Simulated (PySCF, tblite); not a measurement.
# C3H10Si2, a small gas-phase stand-in for a defect centre: NMR shifts, core binding energies and electronic excitations

Wanted: the NMR shifts, core binding energies and electronic excitations for `[SiH3]C[C]C[SiH3]`. It is drawn as: twofold C.

Computed with tblite 0.8.0 and PySCF 2.14.0; each step states its level. No surroundings beyond the atoms listed, unless a continuum is named. Atoms count from 0, parts from 1.

### Step 1. The system as given

15 atoms, charge 0, multiplicity 1; geometry: distance geometry start.

### Step 2. Geometry optimisation with GFN2-xTB

The job: settings as JSON, then the geometry in Å.

```
{"job": {"kind": "relax", "xc": "GFN2-xTB", "basis": "xTB"}, "charge": 0, "multiplicity": 1}
C     -0.005322     0.022442    -0.005956
C     -0.928600    -0.612275    -0.942179
Si    -2.708570    -0.041800    -0.784269
C      0.934554     0.622548     0.942721
Si     2.696408     0.053148     0.813833
H     -0.571997    -0.416368    -1.970909
H     -0.911367    -1.712705    -0.821719
H     -3.242885    -0.340654     0.547929
H     -2.795477     1.436208    -1.034198
H     -3.555034    -0.701518    -1.801796
H      0.914072     1.713526     0.823883
H      0.580135     0.436432     1.976996
H      3.544581     0.705548     1.793002
H      3.246867     0.351727    -0.536923
H      2.816088    -1.426643     1.014950
```

With the program's defaults for keys left out, this is: GFN2-xTB geometry optimisation, gas phase.

On the command line:

```bash
$ OMP_NUM_THREADS=1 python cluster_run.py task.json out
```

The driver reads the jobs from task.json and runs them one after another.

The program printed:

```text
step      E/eV     max force
  0    -402.46573    2.879
  1    -402.67365    1.307
  2    -402.73860    0.326
  3    -402.75004    0.373
  4    -402.77873    0.463
  5    -402.80034    0.585
  6    -402.82033    0.463
  7    -402.84526    0.644
  8    -402.88966    0.965
  9    -402.95224    1.550
 10    -403.03741    1.476
 11    -403.28860    1.012
 12    -403.33831    0.951
 13    -403.44106    1.101
 14    -403.54106    1.052
 15    -403.70376    0.857
 16    -403.82963    0.989
 17    -403.96928    0.881
 18    -404.08072    0.631
 19    -404.13122    0.508
 20    -404.15518    0.529
 21    -404.18150    0.285
 22    -404.18757    0.161
 23    -404.19106    0.148
 24    -404.19535    0.173
 25    -404.20205    0.246
 26    -404.20908    0.245
 27    -404.21638    0.233
 28    -404.22156    0.167
 29    -404.22519    0.131
 30    -404.22811    0.162
 31    -404.23369    0.166
 32    -404.23794    0.175
 33    -404.24134    0.147
 34    -404.24384    0.129
 35    -404.24648    0.119
 36    -404.24953    0.144
 37    -404.25310    0.161
 38    -404.25674    0.148
 39    -404.25978    0.131
 40    -404.26192    0.103
 41    -404.26339    0.088
 42    -404.26468    0.107
 43    -404.26631    0.110
 44    -404.26836    0.146
 45    -404.27020    0.128
 46    -404.27119    0.063
 47    -404.27160    0.040
 48    -404.27188    0.043
 49    -404.27223    0.051
 50    -404.27258    0.049
 51    -404.27285    0.040
 52    -404.27307    0.043
 53    -404.27335    0.050
 54    -404.27369    0.048
 55    -404.27402    0.041
 56    -404.27428    0.044
 57    -404.27457    0.052
 58    -404.27515    0.084
 59    -404.27646    0.136
 60    -404.27925    0.195
 61    -404.28332    0.232
 62    -404.28850    0.185
 63    -404.29514    0.114
 64    -404.29809    0.190
 65    -404.30054    0.257
 66    -404.30673    0.232
 67    -404.31330    0.149
 68    -404.31877    0.143
 69    -404.32491    0.157
 70    -404.32377    0.316
 71    -404.33042    0.099
 72    -404.33296    0.106
 73    -404.33947    0.221
 74    -404.34586    0.184
 75    -404.35590    0.229
 76    -404.36849    0.309
 77    -404.37068    0.305
 78    -404.37979    0.208
 79    -404.38883    0.356
 80    -404.40685    0.260
 81    -404.41834    0.412
 82    -404.43381    0.421
 83    -404.45347    0.450
 84    -404.51004    0.775
 85    -404.56305    0.910
 86    -404.63145    0.772
 87    -404.76175    1.445
 88    -404.88225    1.657
 89    -405.02975    2.762
 90    -405.19297    2.605
 91    -405.39467    2.040
 92    -405.59697    2.060
 93    -405.79546    1.664
 94    -405.92344    1.015
 95    -406.06438    0.979
 96    -406.13494    0.602
 97    -406.20098    0.520
 98    -406.25015    0.545
 99    -406.28777    0.573
100    -406.31470    0.444
101    -406.33283    0.401
102    -406.34625    0.317
103    -406.35493    0.200
104    -406.36141    0.133
105    -406.36672    0.140
106    -406.37139    0.165
107    -406.37496    0.124
108    -406.37765    0.115
109    -406.38028    0.132
110    -406.38347    0.161
111    -406.38712    0.168
112    -406.39056    0.147
113    -406.39322    0.135
114    -406.39507    0.092
115    -406.39635    0.083
116    -406.39738    0.073
117    -406.39841    0.069
118    -406.39942    0.074
119    -406.40032    0.071
120    -406.40105    0.065
121    -406.40172    0.077
122    -406.40242    0.089
123    -406.40310    0.070
124    -406.40368    0.069
125    -406.40420    0.063
126    -406.40476    0.077
127    -406.40537    0.093
128    -406.40594    0.067
129    -406.40638    0.050
130    -406.40675    0.051
131    -406.40718    0.079
132    -406.40770    0.094
133    -406.40830    0.086
134    -406.40898    0.056
135    -406.40979    0.084
136    -406.41076    0.114
137    -406.41187    0.126
138    -406.41297    0.109
139    -406.41436    0.106
140    -406.41600    0.141
141    -406.41822    0.150
142    -406.42023    0.133
143    -406.42268    0.146
144    -406.42491    0.183
145    -406.42871    0.222
146    -406.43198    0.137
147    -406.43524    0.133
148    -406.43665    0.181
149    -406.43949    0.273
150    -406.44162    0.135
151    -406.44365    0.094
152    -406.44529    0.092
153    -406.44623    0.082
154    -406.44736    0.085
155    -406.44836    0.064
156    -406.44929    0.062
157    -406.44986    0.048
158    -406.45012    0.027
159    -406.45025    0.022
160    -406.45033    0.021
161    -406.45041    0.019
162    -406.45050    0.018
163    -406.45059    0.022
164    -406.45067    0.020
165    -406.45075    0.023
166    -406.45083    0.027
167    -406.45093    0.026
168    -406.45104    0.025
169    -406.45116    0.027
170    -406.45128    0.037
171    -406.45145    0.042
172    -406.45172    0.049
173    -406.45219    0.059
174    -406.45296    0.072
175    -406.45384    0.096
176    -406.45509    0.098
177    -406.45656    0.090
178    -406.45810    0.113
179    -406.45962    0.142
180    -406.45637    0.301
181    -406.46201    0.085
182    -406.46308    0.077
183    -406.46611    0.202
184    -406.46770    0.109
185    -406.46943    0.095
186    -406.47374    0.125
187    -406.47575    0.116
188    -406.47836    0.140
189    -406.48012    0.111
190    -406.48109    0.135
191    -406.48205    0.086
192    -406.48324    0.097
193    -406.48450    0.100
194    -406.48573    0.098
195    -406.48689    0.074
196    -406.48803    0.077
197    -406.48905    0.088
198    -406.48938    0.100
199    -406.49032    0.054
200    -406.49085    0.058
201    -406.49085    0.058
202    -406.49458    0.069
203    -406.49567    0.127
204    -406.49697    0.086
205    -406.49843    0.123
206    -406.49932    0.221
207    -406.49912    0.312
208    -406.50167    0.279
209    -406.50321    0.121
210    -406.50523    0.055
211    -406.50655    0.142
212    -406.50855    0.249
213    -406.50990    0.162
214    -406.50931    0.327
215    -406.51080    0.121
216    -406.50793    0.456
217    -406.51167    0.070
218    -406.51159    0.113
219    -406.51218    0.027
220    -406.51229    0.026
221    -406.51251    0.027
222    -406.51262    0.018
223    -406.51265    0.024
224    -406.51265    0.027
225    -406.51268    0.012
226    -406.51268    0.012
227    -406.51270    0.007
```

Step by step:

```csv
step,energy from step 0 (eV),largest force (eV/Å)
0,0.0000,2.8794
9,-0.4865,1.5505
18,-1.6150,0.6304
27,-1.7507,0.2335
36,-1.7838,0.1443
45,-1.8045,0.1277
54,-1.8080,0.0475
63,-1.8294,0.1136
72,-1.8672,0.1055
81,-1.9526,0.4123
90,-2.7272,2.6048
99,-3.8220,0.5735
108,-3.9119,0.1147
117,-3.9327,0.0695
126,-3.9390,0.0763
135,-3.9441,0.0846
144,-3.9592,0.1838
153,-3.9805,0.0821
162,-3.9848,0.0171
171,-3.9857,0.0422
180,-3.9906,0.3011
189,-4.0144,0.1107
198,-4.0236,0.0998
207,-4.0334,0.3117
216,-4.0422,0.4562
225,-4.0469,0.0115
227,-4.0470,0.0077
```

Distances of close pairs at the start and the end, largest changes first:

```csv
bond,before (Å),after (Å),change (Å)
C1–Si2,1.876,2.824,+0.948
C0–Si2,2.814,1.887,-0.927
C0–C1,1.460,1.329,-0.132
C3–Si4,1.856,1.908,+0.052
Si2–H8,1.502,1.463,-0.039
Si4–H14,1.498,1.464,-0.034
C0–C3,1.464,1.496,+0.032
C1–H5,1.106,1.077,-0.029
```

Bonds of the start that broke: C1–Si2.

Bonds that formed: C0–Si2.

### Step 3. Optimising the geometry at PBE0-D3(BJ)/def2-SVP

The job: settings as JSON, then the geometry in Å.

```
{"job": {"xc": "PBE0", "basis": "def2-SVP", "d3": "d3bj", "grid": 2, "kind": "geom", "shake": 0.01}, "charge": 0, "multiplicity": 1}
C     -0.485312    -0.518503    -0.270059
C     -0.291915    -1.583646    -1.009302
Si    -1.664655     0.890143    -0.868418
C      0.190007    -0.319891     1.052979
Si     1.838708     0.551213     0.884301
H     -0.743646    -1.712153    -1.976784
H      0.365664    -2.382500    -0.669254
H     -0.893363     2.165518    -0.904970
H     -2.165426     0.578510    -2.170157
H     -2.756186     1.021975     0.102508
H     -0.494125     0.248967     1.735448
H      0.327329    -1.296947     1.526952
H      2.409241     0.675195     2.220083
H      1.643294     1.898584     0.337547
H      2.709461    -0.241835     0.023795
```

The program printed:

```text
step   0  E = -698.62434069  max force = 0.041762
step   1  E = -698.63095352  max force = 0.003451
step   2  E = -698.63107184  max force = 0.001345
step   3  E = -698.63109309  max force = 0.000659
step   4  E = -698.63109853  max force = 0.000119
optimisation converged
```

Run time: 48 s. Hardware: 1 thread of Arm Neoverse V1, shared host; peak memory 0.73 GiB.

Step by step:

```csv
step,energy from step 0 (eV),largest force component (eV/Å)
0,0.0000,2.1475
1,-0.1799,0.1775
2,-0.1832,0.0692
3,-0.1837,0.0339
4,-0.1839,0.0061
```

Close pairs (by a distance rule), those that changed most:

```csv
bond,before (Å),after (Å),change (Å)
Si2–H8,1.429,1.493,+0.064
C0–Si2,1.932,1.882,-0.050
Si4–H12,1.458,1.496,+0.038
Si4–H14,1.459,1.494,+0.035
C0–C1,1.311,1.343,+0.032
Si2–H9,1.467,1.497,+0.030
Si4–H13,1.467,1.494,+0.027
C3–Si4,1.872,1.897,+0.025
```

The final coordinates are the input of the step that follows.

```csv
at the end point,value
point group (found at 0.08 Å tolerance),C1
"rotational constants (GHz, main isotopes)","4.502, 1.710, 1.412"
dipole moment (D),0.75
```

### Step 4. Nuclear shieldings: PBE0/pcSseg-1

The job: settings as JSON, then the geometry in Å.

```
{"job": {"kind": "nmr", "xc": "PBE0", "basis": "pcSseg-1"}, "charge": 0, "multiplicity": 1}
C     -0.492429    -0.498968    -0.296050
C     -0.299876    -1.578010    -1.071361
Si    -1.613951     0.884246    -0.904889
C      0.165762    -0.349636     1.048504
Si     1.832442     0.549033     0.933717
H     -0.763367    -1.671419    -2.057781
H      0.331014    -2.415337    -0.746588
H     -0.883068     2.188670    -0.959193
H     -2.131932     0.548314    -2.264627
H     -2.762197     1.058639     0.039817
H     -0.471961     0.207503     1.756275
H      0.361162    -1.334775     1.506557
H      2.427186     0.694556     2.298927
H      1.661916     1.907697     0.336136
H      2.766002    -0.242181     0.076750
```

Level: GIAO PBE0/pcSseg-1 NMR shielding, non-relativistic, gas phase.

The program printed:

```text
coarse grid: 12712 points
cycle   1  E = -698.7918005940  dE =  4.153e-02  |g| = 3.260e-01  |ddm| = 3.328e+00
cycle   2  E = -698.7836575594  dE =  8.143e-03  |g| = 3.656e-01  |ddm| = 6.461e-01
cycle   3  E = -698.8200832657  dE = -3.643e-02  |g| = 3.627e-02  |ddm| = 3.971e-01
cycle   4  E = -698.8203001903  dE = -2.169e-04  |g| = 2.443e-02  |ddm| = 5.353e-02
cycle   5  E = -698.8204419337  dE = -1.417e-04  |g| = 6.921e-03  |ddm| = 2.492e-02
cycle   6  E = -698.8204547075  dE = -1.277e-05  |g| = 5.924e-04  |ddm| = 7.258e-03
cycle   7  E = -698.8204547954  dE = -8.791e-08  |g| = 2.206e-04  |ddm| = 8.997e-04
final grid: 111200 points
cycle   8  E = -698.8498764177  dE = -1.733e-05  |g| = 5.816e-03  |ddm| = 1.833e-02
cycle   9  E = -698.8498708386  dE =  5.579e-06  |g| = 7.304e-03  |ddm| = 1.248e-02
cycle  10  E = -698.8498854799  dE = -1.464e-05  |g| = 8.639e-04  |ddm| = 7.280e-03
cycle  11  E = -698.8498856404  dE = -1.605e-07  |g| = 2.985e-04  |ddm| = 8.803e-04
cycle  12  E = -698.8498856637  dE = -2.326e-08  |g| = 3.562e-05  |ddm| = 2.901e-04
cycle  13  E = -698.8498856640  dE = -3.160e-10  |g| = 7.521e-06  |ddm| = 6.149e-05
converged SCF energy = -698.8498856640

GIAO shielding tensors (ppm)
atom      isotropic    diamagn.    paramagn.     s11        s22        s33       span
  0 C       35.790     262.052    -226.263    -79.407     13.534    173.242    252.649
  1 C       46.097     253.424    -207.327    -72.141     68.494    141.938    214.079
  2 Si     415.408     880.682    -465.273    358.582    418.917    468.726    110.144
  3 C      163.731     251.402     -87.671    148.631    150.855    191.708     43.077
  4 Si     412.893     879.492    -466.599    369.169    405.879    463.631     94.462
  5 H       25.356      30.820      -5.464     22.303     24.064     29.700      7.398
  6 H       25.336      31.345      -6.009     21.527     24.681     29.801      8.274
  7 H       26.839      29.315      -2.476     23.331     26.441     30.746      7.415
  8 H       27.243      29.184      -1.941     24.047     25.800     31.881      7.834
  9 H       27.086      28.746      -1.660     24.109     25.441     31.709      7.599
 10 H       29.555      31.416      -1.861     25.444     28.805     34.416      8.971
 11 H       29.217      31.198      -1.981     25.344     27.629     34.679      9.335
 12 H       27.225      28.284      -1.058     24.184     24.778     32.713      8.530
 13 H       27.212      29.155      -1.943     23.593     26.679     31.366      7.773
 14 H       27.553      29.065      -1.512     24.409     26.102     32.147      7.738
```

It took 16 s on 1 thread of Arm Neoverse V1, shared host; peak memory 0.86 GiB.

The references, computed at this level on geometries of the same kind, shield at (ppm): 1H TMS 31.27, 13C TMS 184.4, 29Si TMS 352.0. Their shielding less the atom's gives the shift. The references are single molecules in the gas phase. Each atom is listed at this fixed geometry, with no averaging over motion; a spectrum would average atoms that exchange fast.

```csv
atoms,σ (ppm),δ (ppm)
C0,35.8,148.6
C1,46.1,138.3
C3,163.7,20.7
H6,25.34,5.93
H5,25.36,5.91
H7,26.84,4.43
H9,27.09,4.18
H13,27.21,4.05
H12,27.23,4.04
H8,27.24,4.02
H14,27.55,3.71
H11,29.22,2.05
H10,29.55,1.71
Si4,412.9,-60.9
Si2,415.4,-63.4
```

Charges from the same density, by scheme (e):

```csv
atoms,Mulliken,IAO,Hirshfeld,ESP fit
C0,-0.55,-0.25,-0.08,0.03
C1,-0.10,-0.30,-0.10,-0.50
Si2,0.55,0.58,0.30,0.30
C3,-0.45,-0.53,-0.15,-0.36
Si4,0.50,0.60,0.31,0.43
```

Mayer bond orders: C0–C1 1.94, C0–C3 1.02, C3–Si4 0.89, C0–Si2 0.87.

[end of part 1 of 2]
